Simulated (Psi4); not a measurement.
# SCAN/def2-TZVPD (density fitting, core potential, sweep point 4) run of SnNH2F (SMILES [NH2][Sn][F]), part 2 of 2

Psi4 1.11. The steps go on from the part before.

### Step 3. The doublet cation, same level

job.py

```python
import psi4

psi4.set_memory('1600 MB')
psi4.set_num_threads(1)
psi4.core.set_output_file('psi4.out', False)

m = psi4.geometry("""
1 2
N     -0.57239804     0.93635929    -0.74322928
Sn     0.64042818    -0.10147829     2.68945822
F      1.82717619    -3.35596462     1.42542042
H     -1.41124747     2.58760198    -1.18882671
H     -0.38966153    -0.20579117    -2.26124628
units bohr
symmetry c1
""")

options = {'basis': 'def2-TZVPD', 'reference': 'uks', 'puream': True, 'scf_type': 'df', 'dft_radial_points': 99, 'dft_spherical_points': 590, 'maxiter': 150}
psi4.set_options(options)

e, wfn = psi4.energy("scan", return_wfn=True)
print('E =', round(e, 9))
```

Run with:

```sh
$ python job.py
```

psi4.out:

```text
=> Loading Basis Set <=

    Name: DEF2-TZVPD
    Role: ORBITAL
    Keyword: BASIS

    !!!  WARNING: ECP capability is in beta. Please check occupations closely.  !!!

         ---------------------------------------------------------
                                   SCF
                              UKS Reference
                        1 Threads,   1525 MiB Core
         ---------------------------------------------------------

  ==> Geometry <==

    Molecular point group: c1
    Full point group: C1

    Geometry (in Bohr), charge = 1, multiplicity = 2:

       Center              X                  Y                   Z               Mass
    ------------   -----------------  -----------------  -----------------  -----------------
         N           -1.228687001080     1.326324071633    -2.909957676770    14.003074004430
         SN          -0.015860781080     0.288486491633     0.522729823230   119.902201630000
         F            1.170887228920    -2.965999838367    -0.741307976770    18.998403162730
         H           -2.067536431080     2.977566761633    -3.355555106770     1.007825032230
         H           -1.045950491080     0.184173611633    -4.427974676770     1.007825032230

  Running in c1 symmetry.

  Rotational constants: A =      0.31349  B =      0.22786  C =      0.13195 [cm^-1]
  Rotational constants: A =   9398.24770  B =   6831.00099  C =   3955.78628 [MHz]
  Nuclear repulsion =  125.308125082979871

  Charge       = 1
  Multiplicity = 2
  Electrons    = 39
  Nalpha       = 20
  Nbeta        = 19

  ==> Algorithm <==

  SCF Algorithm Type is DF.
  DIIS enabled.
  MOM disabled.
  Fractional occupation disabled.
  Guess Type is SAD.
  Energy threshold   = 1.00e-06
  Density threshold  = 1.00e-06
  Integral threshold = 1.00e-12

  ==> Primary Basis <==

  Basis Set: DEF2-TZVPD
    Blend: DEF2-TZVPD
    Number of shells: 55
    Number of basis functions: 151
    Number of Cartesian functions: 173
    Spherical Harmonics?: true
    Max angular momentum: 3

  Core potential: DEF2-TZVPD
    Number of shells: 4
    Number of ECP primitives: 18
    Number of ECP core electrons: 28
    Max angular momentum: 3

  ==> DFT Potential <==

   => LibXC <=

    Version 7.1.2

   => Composite Functional: SCAN <=

    Deriv               =              1
    GGA                 =           TRUE
    Meta                =           TRUE

    Exchange Hybrid     =          FALSE
    MP2 Hybrid          =          FALSE

   => Exchange Functionals <=

    1.0000   XC_MGGA_X_SCAN

   => Correlation Functionals <=

    1.0000   XC_MGGA_C_SCAN

   => LibXC Density Thresholds  <==

    XC_MGGA_C_SCAN:  1.00E-15
    XC_MGGA_X_SCAN:  1.00E-15

   => Molecular Quadrature <=

    Radial Scheme          =       TREUTLER
    Pruning Scheme         =           NONE
    Nuclear Scheme         =       TREUTLER

    Blocking Scheme        =         OCTREE
    BS radius alpha        =              1
    Pruning alpha          =              1
    Radial Points          =             99
    Spherical Points       =            590
    Total Points           =         281514
    Total Blocks           =           2132
    Max Points             =            256
    Max Functions          =            148
    Weights Tolerance      =       1.00E-15

   => Loading Basis Set <=

    Name: (DEF2-TZVPD AUX)
    Role: JKFIT
    Keyword: DF_BASIS_SCF

  ==> Integral Setup <==

  DFHelper Memory: AOs need 0.076 GiB; user supplied 0.076 GiB.
  SCF_SUBTYPE=INCORE selected. In-core MEM_DF algorithm will be used.
  Using in-core AOs.

  ==> MemDFJK: Density-Fitted J/K Matrices <==

    J tasked:                   Yes
    K tasked:                    No
    wK tasked:                   No
    Memory [MiB]:                77
    Algorithm:                 Core
    Schwarz Cutoff:           1E-12
    Mask sparsity (%):       1.0350
    Fitting Condition:        1E-10

   => Auxiliary Basis Set <=

  Basis Set: (DEF2-TZVPD AUX)
    Blend: DEF2-UNIVERSAL-JKFIT
    Number of shells: 108
    Number of basis functions: 408
    Number of Cartesian functions: 535
    Spherical Harmonics?: true
    Max angular momentum: 5

  Cached 33.3% of DFT collocation blocks in 0.824 [GiB].

  Minimum eigenvalue in the overlap matrix is 1.8136805050E-04.
  Reciprocal condition number of the overlap matrix is 2.2073346877E-05.
    Using symmetric orthogonalization.

  ==> Pre-Iterations <==

  SCF Guess: Superposition of Atomic Densities via on-the-fly atomic UHF (no occupation information).

   -------------------------
    Irrep   Nso     Nmo
   -------------------------
     A        151     151
   -------------------------
    Total     151     151
   -------------------------

  ==> Iterations <==

                           Total Energy        Delta E     RMS |[F,P]|

   @DF-UKS iter SAD:  -368.68694674676897   -3.68687e+02   0.00000e+00
   @DF-UKS iter   1:  -369.40173202122855   -7.14785e-01   7.27363e-03 DIIS/ADIIS
   @DF-UKS iter   2:  -367.46545562455611    1.93628e+00   1.24198e-02 DIIS/ADIIS
   @DF-UKS iter   3:  -369.72337584683004   -2.25792e+00   3.64551e-03 DIIS/ADIIS
   @DF-UKS iter   4:  -369.76852549793534   -4.51497e-02   3.24374e-03 DIIS/ADIIS
   @DF-UKS iter   5:  -369.80065869741298   -3.21332e-02   2.75927e-03 DIIS/ADIIS
   @DF-UKS iter   6:  -369.85768688328574   -5.70282e-02   1.64862e-03 DIIS/ADIIS
   @DF-UKS iter   7:  -369.88329619355528   -2.56093e-02   8.45178e-04 DIIS/ADIIS
   @DF-UKS iter   8:  -369.89164599411447   -8.34980e-03   2.12962e-04 DIIS/ADIIS
   @DF-UKS iter   9:  -369.89217434594525   -5.28352e-04   3.03649e-05 DIIS
   @DF-UKS iter  10:  -369.89218756709664   -1.32212e-05   8.96582e-06 DIIS
   @DF-UKS iter  11:  -369.89219050923742   -2.94214e-06   6.58788e-06 DIIS
   @DF-UKS iter  12:  -369.89219226117490   -1.75194e-06   6.96400e-06 DIIS
   @DF-UKS iter  13:  -369.89218946609486    2.79508e-06   5.43112e-06 DIIS
   @DF-UKS iter  14:  -369.89218505011740    4.41598e-06   1.74542e-06 DIIS
   @DF-UKS iter  15:  -369.89218502842533    2.16921e-08   6.31459e-07 DIIS
  Energy and wave function converged.

  ==> Post-Iterations <==

   Electrons on quadrature grid:
      Nalpha   =   20.0000020185 ; deviation = 2.018e-06
      Nbeta    =   19.0000018326 ; deviation = 1.833e-06
      Ntotal   =   39.0000038510 ; deviation = 3.851e-06

   @Spin Contamination Metric:   6.733419452E-03
   @S^2 Expected:                7.500000000E-01
   @S^2 Observed:                7.567334195E-01
   @S   Expected:                5.000000000E-01
   @S   Observed:                5.000000000E-01

    Orbital Energies [Eh]
    ---------------------

    Alpha Occupied:

       1A    -24.633564     2A    -14.508827     3A     -5.289333
       4A     -3.628101     5A     -3.621650     6A     -3.617025
       7A     -1.291429     8A     -1.219056     9A     -1.204633
      10A     -1.199726    11A     -1.195691    12A     -1.185481
      13A     -1.135324    14A     -0.770983    15A     -0.733652
      16A     -0.626864    17A     -0.591820    18A     -0.537929
      19A     -0.530713    20A     -0.482960

    Alpha Virtual:

      21A     -0.314463    22A     -0.233630    23A     -0.205305
      24A     -0.135068    25A     -0.112841    26A     -0.093437
      27A     -0.072940    28A     -0.056298    29A     -0.055947
      30A     -0.023597    31A     -0.014021    32A     -0.008558
      33A      0.015041    34A      0.025857    35A      0.036669
      36A      0.037530    37A      0.054980    38A      0.055263
      39A      0.077447    40A      0.079244    41A      0.095526
      42A      0.110862    43A      0.122495    44A      0.126259
      45A      0.135856    46A      0.137391    47A      0.160509
      48A      0.188507    49A      0.208317    50A      0.229774
      51A      0.245391    52A      0.246782    53A      0.263069
      54A      0.278583    55A      0.283164    56A      0.333138
      57A      0.359099    58A      0.393722    59A      0.411927
      60A      0.451850    61A      0.456130    62A      0.479527
      63A      0.483274    64A      0.512566    65A      0.554394
      66A      0.596998    67A      0.604693    68A      0.615661
      69A      0.629499    70A      0.654488    71A      0.673914
      72A      0.686940    73A      0.700178    74A      0.780316
      75A      0.805814    76A      0.850055    77A      0.866755
      78A      0.902561    79A      0.916303    80A      0.948302
      81A      0.949951    82A      0.959641    83A      0.984439
      84A      1.003308    85A      1.048824    86A      1.060424
      87A      1.153143    88A      1.158953    89A      1.189037
      90A      1.270751    91A      1.480005    92A      1.633094
      93A      1.692437    94A      1.735337    95A      1.978412
      96A      2.010116    97A      2.043545    98A      2.064540
      99A      2.100142   100A      2.128056   101A      2.132898
     102A      2.142988   103A      2.146851   104A      2.173959
     105A      2.180918   106A      2.247099   107A      2.315179
     108A      2.360735   109A      2.414287   110A      2.475233
     111A      2.504364   112A      2.560308   113A      2.707747
     114A      2.947840   115A      3.109298   116A      3.228685
     117A      3.315852   118A      3.411331   119A      3.578799
     120A      3.738923   121A      3.988761   122A      4.002374
     123A      4.033309   124A      4.044685   125A      4.228817
     126A      4.458110   127A      4.472456   128A      4.541896
     129A      4.716680   130A      4.864527   131A      5.178391
     132A      5.652411   133A      6.848923   134A      6.850322
     135A      6.851336   136A      6.857168   137A      6.897189
     138A      6.913415   139A      6.982975   140A      8.385745
     141A      8.407250   142A      8.429215   143A      8.488929
     144A      8.656073   145A     31.684142   146A     36.293398
     147A     36.560564   148A     36.843350   149A     36.965252
     150A     56.916990   151A    113.460518

    Beta Occupied:

       1A    -24.632491     2A    -14.483889     3A     -5.289185
       4A     -3.627801     5A     -3.621531     6A     -3.616965
       7A     -1.287756     8A     -1.213201     9A     -1.204103
      10A     -1.199657    11A     -1.195699    12A     -1.182134
      13A     -1.078009    14A     -0.757447    15A     -0.723721
      16A     -0.586035    17A     -0.531567    18A     -0.528958
      19A     -0.479115

    Beta Virtual:

      20A     -0.467572    21A     -0.302052    22A     -0.231533
      23A     -0.196307    24A     -0.129964    25A     -0.106687
      26A     -0.087245    27A     -0.058760    28A     -0.051166
      29A     -0.048935    30A     -0.023132    31A     -0.011494
      32A     -0.004814    33A      0.020871    34A      0.027313
      35A      0.040301    36A      0.050782    37A      0.061098
      38A      0.068798    39A      0.079305    40A      0.080933
      41A      0.098894    42A      0.117482    43A      0.128210
      44A      0.137320    45A      0.146967    46A      0.147167
      47A      0.166165    48A      0.195872    49A      0.217126
      50A      0.234557    51A      0.246165    52A      0.260284
      53A      0.273640    54A      0.284895    55A      0.287556
      56A      0.344533    57A      0.390920    58A      0.406251
      59A      0.427032    60A      0.454241    61A      0.459351
      62A      0.483378    63A      0.490349    64A      0.517111
      65A      0.562573    66A      0.599798    67A      0.609736
      68A      0.617789    69A      0.639726    70A      0.656301
      71A      0.683171    72A      0.694768    73A      0.710907
      74A      0.782244    75A      0.809693    76A      0.852010
      77A      0.870076    78A      0.905620    79A      0.919499
      80A      0.949926    81A      0.953500    82A      0.964951
      83A      0.997244    84A      1.004393    85A      1.061248
      86A      1.063475    87A      1.180060    88A      1.184232
      89A      1.190797    90A      1.282256    91A      1.489041
      92A      1.654534    93A      1.688226    94A      1.742369
      95A      1.977285    96A      2.049370    97A      2.065539
      98A      2.092182    99A      2.104790   100A      2.131047
     101A      2.136691   102A      2.145177   103A      2.147341
     104A      2.176113   105A      2.182817   106A      2.249496
     107A      2.313876   108A      2.361791   109A      2.411084
     110A      2.481452   111A      2.505722   112A      2.521486
     113A      2.689680   114A      2.935394   115A      3.130177
     116A      3.240017   117A      3.318174   118A      3.415212
     119A      3.579174   120A      3.761473   121A      4.017287
     122A      4.027207   123A      4.042649   124A      4.048505
     125A      4.205245   126A      4.523552   127A      4.538878
     128A      4.597450   129A      4.700210   130A      4.856054
     131A      5.170793   132A      5.627687   133A      6.855107
     134A      6.859615   135A      6.860313   136A      6.863798
     137A      6.906068   138A      6.913276   139A      6.986534
     140A      8.395148   141A      8.416607   142A      8.439120
     143A      8.489920   144A      8.660029   145A     31.682172
     146A     36.293826   147A     36.560926   148A     36.843670
     149A     36.965777   150A     56.917968   151A    113.460664

    Final Occupation by Irrep:
              A
    DOCC [    19 ]
    SOCC [     1 ]
    NA   [    20 ]
    NB   [    19 ]

  @DF-UKS Final Energy:  -369.89218502842533

   => Energetics <=

    Nuclear Repulsion Energy =            125.3081250829798705
    One-Electron Energy =                -832.2858046502394700
    Two-Electron Energy =                 373.0888819924296058
    DFT Exchange-Correlation Energy =     -36.0033874535952734
    Empirical Dispersion Energy =           0.0000000000000000
    VV10 Nonlocal Energy =                  0.0000000000000000
    Total Energy =                       -369.8921850284253310

  UHF NO Occupations:
  HONO-2 :   18  A 1.9992933
  HONO-1 :   19  A 1.9979826
  HONO-0 :   20  A 1.0000000
  LUNO+0 :   21  A 0.0020174
  LUNO+1 :   22  A 0.0007067
  LUNO+2 :   23  A 0.0003109
  LUNO+3 :   24  A 0.0002761

Computation Completed

Properties will be evaluated at   0.000000,   0.000000,   0.000000 [a0]

Properties computed using the SCF density matrix

 Multipole Moments:

 ------------------------------------------------------------------------------------
     Multipole            Electronic (a.u.)      Nuclear  (a.u.)        Total (a.u.)
 ------------------------------------------------------------------------------------

 L = 1.  Multiply by 2.5417464519 to convert [e a0] to [Debye]
 Dipole X            :          0.3994999           -1.5252481           -1.1257481
 Dipole Y            :          9.6565998           -7.9012869            1.7553130
 Dipole Z            :         21.7745212          -23.3249492           -1.5504280
 Magnitude           :                                                    2.5985110

 ------------------------------------------------------------------------------------

	total time  =        125 seconds =       2.08 minutes
```

Standard output:

```text
E = -369.892185028
```

Wall time 2.1 min (1 thread of AMD EPYC 7R43 (Zen 3), shared host); peak memory 1.1 GiB.

### Step 4. Outcome

The summary covers parts 1 to 2.

At SCAN/def2-TZVPD (density fitting, core potential, sweep point 4):

| quantity | value |
| --- | --- |
| singlet SnNH2F: total energy | -370.24801 Eh |
| singlet SnNH2F: dipole moment | 2.87 D |
| singlet SnNH2F: HOMO energy | -6.64 eV |
| singlet SnNH2F: LUMO energy | -2.56 eV |
| singlet SnNH2F: HOMO–LUMO gap | 4.09 eV |
| doublet cation: total energy | -369.89219 Eh |
| doublet cation: HOMO energy (highest over α and β) | -13.04 eV |
| doublet cation: LUMO energy (lowest over α and β) | -12.72 eV |
| doublet cation: ⟨S²⟩ | 0.757 |
| vertical ionisation energy (to the doublet cation) | 9.682 eV |

What this shows: The vertical ionisation energy comes to 9.68 eV (934 kJ/mol). The negative HOMO energy of the first species, 6.64 eV, lies 3.04 eV below that difference.
